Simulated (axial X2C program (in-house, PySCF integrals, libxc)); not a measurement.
# TeAl: bond curves with and without spin–orbit coupling

Aim: find the lowest determinant of TeAl, scan the bond at several levels and fit the constants, once spin-free and once with spin–orbit coupling.

Method: all-electron X2C, Te dyall-cv3z, Al dyall-v3z; program: an in-house X2C program for linear molecules on PySCF integrals.

All values are calculated.

### 1 Set-up

task.json

```json
{"zs": [52, 13], "q": 0, "bas": ["dyall-cv3z", "dyall-v3z"], "levels": ["PBE0", "HF", "TPSSh"], "cc": true, "r0": 2.41, "thr": -2.0, "nmax": 110, "npts": 10, "nst": 2, "ntry": 8}
```

Keys: zs atomic numbers; q charge; bas basis sets; levels methods (HF also brings MP2); cc coupled cluster on or off; r0 starting distance in Å; thr threshold in hartree for freezing inner shells (an s shell follows its p shell); nmax most natural virtual spinors; npts points asked for on the curve; nst determinants followed; ntry starts of the search.

Command:

```bash
$ python so2c.py task.json out
```

Spin-free means the one-electron spin-free X2C Hamiltonian; two-component (2c) means X2C with spin–orbit coupling and atomic mean-field two-electron Coulomb and Gaunt terms. Basis: Te dyall-cv3z contracted to [11s12p8d4f1g], Al dyall-v3z contracted to [8s8p2d1f]; Gaussian nuclei, density fitting. Masses: Te 129.906 u, Al 26.982 u.

Notation: σ, π±, δ± give the projection m of an orbital's angular momentum (0, ±1, ±2), α and β its spin, Λ and M_S the sums; ω is the projection of a spinor's total angular momentum and Ω the sum. Logs are in hartree.

The results follow Hamiltonian by Hamiltonian and level by level.

### 2 Which state to follow

Determinants are compared with PBE0 at 2.410 Å.

Spin-free determinants:

```tsv
ΔE (eV)	state	open shells
0.00	M_S = 1/2, Λ = 0	beyond closed shells: σα
0.58	M_S = 1/2, Λ = 1	beyond closed shells: π+α, π+β, π-α
2.64	M_S = 3/2, Λ = 2	beyond closed shells: σα, 2 × π+α, π+β, π-α
2.64	M_S = 3/2, Λ = 0	beyond closed shells: σα, π+α, π+β, 2 × π-α
2.85	M_S = 1/2, Λ = 2	beyond closed shells: σα, 2 × π+α, π+β, π-β
3.28	M_S = 1/2, Λ = 2	beyond closed shells: σα, π+α, 2 × π+β, π-α
```

Two-component determinants:

```csv
ΔE (eV),state,open shells
0.00,Ω = 1/2,excess of +ω over −ω: ω = 1/2
0.43,Ω = 3/2,excess of +ω over −ω: ω = 3/2
2.51,Ω = 7/2,"excess of +ω over −ω: ω = 1/2, 2 × ω = 3/2"
2.82,Ω = 3/2,excess of +ω over −ω: ω = 3/2
3.02,Ω = 1/2,"excess of +ω over −ω: 2 × ω = -1/2, ω = 3/2"
3.06,Ω = 5/2,"excess of +ω over −ω: 2 × ω = 1/2, ω = 3/2"
3.09,Ω = 5/2,"excess of +ω over −ω: ω = -1/2, 2 × ω = 3/2"
```

### 3 PBE0, spin-free

State followed: M_S = 1/2, Λ = 0 (beyond closed shells: σα). The scan is laid around 2.406 Å, a first estimate of the minimum, and this SCF restarts from the orbitals of the search.

Output at 2.406 Å:

```text
spin-free X2C-1e  PBE0
basis functions 173  fitting functions 938  grid points 5082
iter        total energy     max residual
   1      -7036.247866573     3.38e-01
   2      -7036.254167884     9.38e-04
   3      -7036.254168772     4.10e-04
   4      -7036.254170049     3.30e-04
   5      -7036.254172049     4.61e-05
   6      -7036.254172083     1.43e-05
   7      -7036.254172086     6.29e-06
   8      -7036.254172088     2.66e-06
converged
one-electron -9957.44250438  Coulomb 2968.41229129  exact exchange -48.23765917  xc functional -147.66618120  nuclear repulsion 148.67988137
```

Along the bond, energies from the lowest point:

| R (Å) | E (eV) | μ (D) | HOMO (eV) | LUMO (eV) | iterations |
| --- | --- | --- | --- | --- | --- |
| 2.093 | 0.7701 | 2.26 | -6.70 | -3.72 | 12 |
| 2.189 | 0.2857 | 2.51 | -6.73 | -3.88 | 12 |
| 2.262 | 0.0924 | 2.70 | -6.61 | -3.99 | 11 |
| 2.334 | 0.0060 | 2.88 | -6.50 | -4.09 | 11 |
| 2.406 | 0.0000 | 3.05 | -6.39 | -4.18 | 8 |
| 2.490 | 0.0652 | 3.26 | -6.28 | -4.27 | 13 |
| 2.574 | 0.1835 | 3.47 | -6.17 | -4.33 | 13 |
| 2.683 | 0.3821 | 3.76 | -6.05 | -4.38 | 13 |
| 2.815 | 0.6579 | 4.15 | -5.90 | -4.39 | 13 |
| 3.007 | 1.0691 | 4.83 | -5.69 | -4.33 | 12 |

Dipoles are positive if Al is the positive end.

Outer orbitals at the reference distance:

```
symmetry  occupied  ε (eV)              atomic character
      σα       yes  -16.66  73% Te s, 10% Al p, 10% Al s
      σβ       yes  -16.20  73% Te s, 10% Al p, 10% Al s
      σα       yes  -10.19   52% Al s, 37% Te p, 7% Te s
      σβ       yes   -9.27   48% Al s, 40% Te p, 7% Te s
      σα       yes   -6.97  42% Al p, 36% Te p, 19% Al s
     π-α       yes   -6.51   77% Te p, 17% Al p, 5% Al d
     π+α       yes   -6.51   77% Te p, 17% Al p, 5% Al d
     π+β       yes   -6.39   77% Te p, 16% Al p, 5% Al d
     π-β       yes   -6.39   77% Te p, 16% Al p, 5% Al d
      σβ        no   -4.18  37% Al p, 32% Te p, 26% Al s
     π+α        no   -2.05   74% Al p, 13% Te p, 6% Al d
     π-α        no   -2.05   74% Al p, 13% Te p, 6% Al d
     π+β        no   -1.58   76% Al p, 13% Te p, 6% Te d
```

PBE0 fields in the half plane through the axis: z from -2.4 to 4.8 Å across, distance from the axis 0.15 to 2.25 Å upwards; Te lies at z = 0 and Al at z = 2.406 Å; the ELF is damped to zero where the density is low.

log10 density (e/bohr³). Ten even steps from ' ' (-4.28 ) to '@' (1.83 ):
```
    ......::::::::::::::::::::::::::........      
    ..::::::------------::::::::::::::::::....    
  ....::::----------------------------::::::....  
....::::----==============----------------::::....
..::::----====++++++==================------::::..
..::----====++++**++++++================----::::..
..::----==++**######**++++====++****======----::::
..::--====++**%%@@%%**++++++++##%%##++====----::::
```

ELF. Ten even steps from '0' (0.00 ) to '9' (0.99 ):
```
0000134454432211112210000
0001356666654333345554100
0013567777765544578888620
0024678877776666689999862
0135777555677764468999985
0246763222357730004999997
0246642676236503740799998
0246634575426408381499999
```

Re = 2.376 Å, ωe = 394 cm⁻¹, ωexe = 1.73 cm⁻¹, Be = 0.1337 cm⁻¹, De = 3.16 eV, μ = 2.98 D.

### 4 HF, spin-free

The SCF at the reference distance of 2.406 Å:

```text
spin-free X2C-1e  HF
basis functions 173  fitting functions 938  grid points 5082
iter        total energy     max residual
   1      -7033.300968391     2.35e-01
   2      -7033.325052438     5.46e-03
   3      -7033.326065061     2.94e-03
   4      -7033.326272979     2.10e-03
   5      -7033.326352081     1.20e-03
   6      -7033.326381754     5.67e-04
   7      -7033.326391736     1.76e-04
   8      -7033.326395742     1.23e-04
   9      -7033.326399420     9.20e-05
  10      -7033.326401872     3.96e-05
  11      -7033.326402385     2.27e-05
  12      -7033.326402450     1.75e-05
  13      -7033.326402466     9.57e-06
  14      -7033.326402472     3.18e-06
  15      -7033.326402472     6.60e-07
converged
one-electron -9956.53311874  Coulomb 2967.56643963  exact exchange -193.03960473  xc functional 0.00000000  nuclear repulsion 148.67988137
```

Re = 2.390 Å, ωe = 358 cm⁻¹, ωexe = 2.44 cm⁻¹, Be = 0.1321 cm⁻¹, De = 1.67 eV, μ = 3.92 D.

### 5 TPSSh, spin-free

The SCF at the reference distance of 2.406 Å:

```text
spin-free X2C-1e  TPSSh
basis functions 173  fitting functions 938  grid points 5082
iter        total energy     max residual
   1      -7036.449226540     1.64e-01
   2      -7036.450185071     3.91e-03
   3      -7036.449597531     5.11e-03
   4      -7036.449966493     4.40e-03
   5      -7036.450353733     4.94e-04
   6      -7036.450355785     1.15e-04
   7      -7036.450356464     6.51e-05
   8      -7036.450356615     1.87e-05
   9      -7036.450356657     4.75e-06
  10      -7036.450356659     2.23e-06
  11      -7036.450356660     1.67e-07
converged
one-electron -9956.88052277  Coulomb 2967.83639794  exact exchange -19.29344573  xc functional -176.79266747  nuclear repulsion 148.67988137
```

Re = 2.377 Å, ωe = 396 cm⁻¹, ωexe = 1.67 cm⁻¹, Be = 0.1335 cm⁻¹, De = 3.23 eV, μ = 2.87 D.

### 6 Correlated methods, spin-free

Correlated methods: 19 electrons correlated (frozen shells, counted by type: Te 4 s, 3 p, 1 d; Al 2 s, 1 p), 219 virtual spinors in MP2, 110 natural virtuals in coupled cluster.

Output of the correlated part at 2.406 Å:

```text
correlated 19  virtual 219  natural virtual 110  E(MP2) -0.677861471  MP2 remainder -0.034889239
iter   CCSD correlation   residual
   1     -0.589234890   1.63e-01
   2     -0.605753178   6.47e-02
   3     -0.608723470   2.79e-02
   4     -0.608399765   1.07e-02
   5     -0.608613886   4.34e-03
   6     -0.608672018   1.51e-03
   7     -0.608663984   7.38e-04
   8     -0.608670992   3.46e-04
   9     -0.608664135   1.76e-04
  10     -0.608665466   6.61e-05
  11     -0.608665380   2.35e-05
  12     -0.608665794   9.16e-06
  13     -0.608665812   3.83e-06
(T) -0.021948923  T1 0.0252  D1 0.0505  max T2 0.073
```

T1 in the output is the amplitude norm over the root of the electron number; divide by √2 for the Lee–Taylor value.

MP2: Re = 2.348 Å, ωe = 446 cm⁻¹, Be = 0.1369 cm⁻¹, De = 3.19 eV.

CCSD: Re = 2.384 Å, ωe = 381 cm⁻¹, ωexe = 1.02 cm⁻¹, Be = 0.1328 cm⁻¹, De = 2.81 eV. T1 at Re = 0.017 (Lee–Taylor, the printed value over √2).

CCSD(T): Re = 2.384 Å, ωe = 396 cm⁻¹, ωexe = 1.66 cm⁻¹, Be = 0.1327 cm⁻¹, De = 2.99 eV. T1 at Re = 0.017 (Lee–Taylor, the printed value over √2).

### 7 A higher determinant, spin-free

State: M_S = 1/2, Λ = 1 (beyond closed shells: π+α, π+β, π-α).

Output at the reference distance:

```text
spin-free X2C-1e  PBE0
basis functions 173  fitting functions 938  grid points 5082
iter        total energy     max residual
   1      -7036.225952657     3.04e-01
   2      -7036.232544161     8.16e-04
   3      -7036.232547659     2.50e-04
   4      -7036.232548039     2.22e-04
   5      -7036.232548438     1.72e-05
   6      -7036.232548442     2.53e-06
   7      -7036.232548442     7.93e-07
converged
one-electron -9956.45018816  Coulomb 2967.45818008  exact exchange -48.24488619  xc functional -147.67553554  nuclear repulsion 148.67988137
```

| R (Å) | E above the lowest PBE0 point (eV) |
| --- | --- |
| 2.093 | 2.412 |
| 2.189 | 1.569 |
| 2.262 | 1.126 |
| 2.334 | 0.808 |
| 2.406 | 0.588 |
| 2.490 | 0.430 |
| 2.574 | 0.352 |
| 2.683 | 0.339 |
| 2.815 | 0.416 |

No constants are quoted: too few points lie around the minimum for a second fit to confirm the first.

### 8 The spin-free curves together

Energy (eV) of the followed determinant, spin-free, from each level's lowest point:

| R (Å) | PBE0 | HF | MP2 | CCSD | CCSD(T) | TPSSh |
| --- | --- | --- | --- | --- | --- | --- |
| 2.093 | 0.770 | 0.802 | 0.734 | n/a | n/a | 0.783 |
| 2.189 | 0.286 | 0.307 | 0.250 | 0.320 | 0.327 | 0.294 |
| 2.262 | 0.092 | 0.109 | 0.067 | 0.108 | 0.114 | 0.097 |
| 2.334 | 0.006 | 0.017 | 0.000 | 0.014 | 0.015 | 0.008 |
| 2.406 | 0.000 | 0.000 | 0.024 | 0.000 | 0.000 | 0.000 |
| 2.490 | 0.065 | 0.043 | 0.132 | 0.055 | 0.059 | 0.065 |
| 2.574 | 0.183 | 0.128 | 0.293 | 0.161 | 0.173 | 0.184 |
| 2.683 | 0.382 | 0.275 | 0.536 | 0.344 | 0.369 | 0.385 |
| 2.815 | 0.658 | 0.484 | 0.847 | n/a | n/a | 0.665 |
| 3.007 | 1.069 | 0.809 | 1.286 | n/a | n/a | 1.081 |

(Part 1 of 2 ends here.)

Time and hardware: 13 timed runs behind this (inputs of 2 atoms) took 3.2 s to 3.5 min of wall time each (median 6.6 s), on one thread of AMD EPYC 7B13 (Zen 3). The hosts were shared, so the times are rough.
